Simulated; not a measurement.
# FeIBr: the cost of one run

Method: DFT PBE+D3(BJ), scalar-relativistic, plane waves, PAW.

## (1) Starting point

Symmetry: P3m1, No. 156, trigonal system. The conventional cell has a = 3.569 Å, b = 3.569 Å, c = 23.027 Å, α = 90.00°, β = 90.00°, γ = 120.00°. Fe (site symmetry 3m) is surrounded by 3 I at 2.56 Å and 3 Br at 2.56 Å. Br (site symmetry 3m) has 3 Fe at 2.56 Å as nearest neighbours. Around I (site symmetry 3m) lie 3 Fe at 2.56 Å.

Structure file:

```cif
data_structure
_symmetry_space_group_name_H-M 'P3m1'
_symmetry_Int_Tables_number 156
_cell_length_a 3.5687
_cell_length_b 3.5687
_cell_length_c 23.0268
_cell_angle_alpha 90.000
_cell_angle_beta 90.000
_cell_angle_gamma 120.000
_cell_volume 253.97
loop_
_atom_site_label
_atom_site_type_symbol
_atom_site_symmetry_multiplicity
_atom_site_Wyckoff_symbol
_atom_site_fract_x
_atom_site_fract_y
_atom_site_fract_z
_atom_site_occupancy
Fe1 Fe 1 a 0.00000 0.00000 0.50000 1
Br1 Br 1 b 0.33333 0.66667 0.56572 1
I1 I 1 c 0.66667 0.33333 0.43428 1
```

Free-standing sheet.

## (2) Relaxing the sheet and its cell in the plane

File input.yaml:

```yaml
crystal:
  lattice:
    - [3.56871072, 0.0, 0.0]
    - [-1.78435536, 3.09059414, 0.0]
    - [0.0, 0.0, 23.026841585]
  atoms:
    - { symbol: Fe, position: [0.0, 0.0, 0.5], spin: 4.0 }
    - { symbol: Br, position: [0.33333333, 0.66666667, 0.5657242022] }
    - { symbol: I, position: [0.66666667, 0.33333333, 0.4342757978] }
basis:
  ecutwfc: 420.0
  fft_grid_basis: typed
kpoints:
  mp_grid: { grid: [12, 12, 1] }
hamiltonian:
  xc: pbe
  dispersion: d3bj
  pseudopotentials: { kind: paw }
scf:
  occupations: { method: gaussian, width: 0.05 }
output:
  forces: true
  eigenvalues: true
  populations: true
  stress: true
efield:
  axis: 3
  dipole_correction: true
  ramp_width: 0.04
magnetization:
  spin_polarized: true
relax:
  adjacent_minimum: "off"
  f_tol: 0.02
  max_steps: 60
  cell: { fix: [c, alpha, beta], stress_tol: 0.05 }
```

Started as:

```console
dft run input.yaml --threads 1 --pin off --max-ram 2211MiB --backend cpu --events-out ev --progress --plain --runs-dir out
```

Q: Estimate wall time and peak memory on 1 thread of Arm Neoverse N1, shared host.

About 7 min, with a peak of 0.64 GiB.
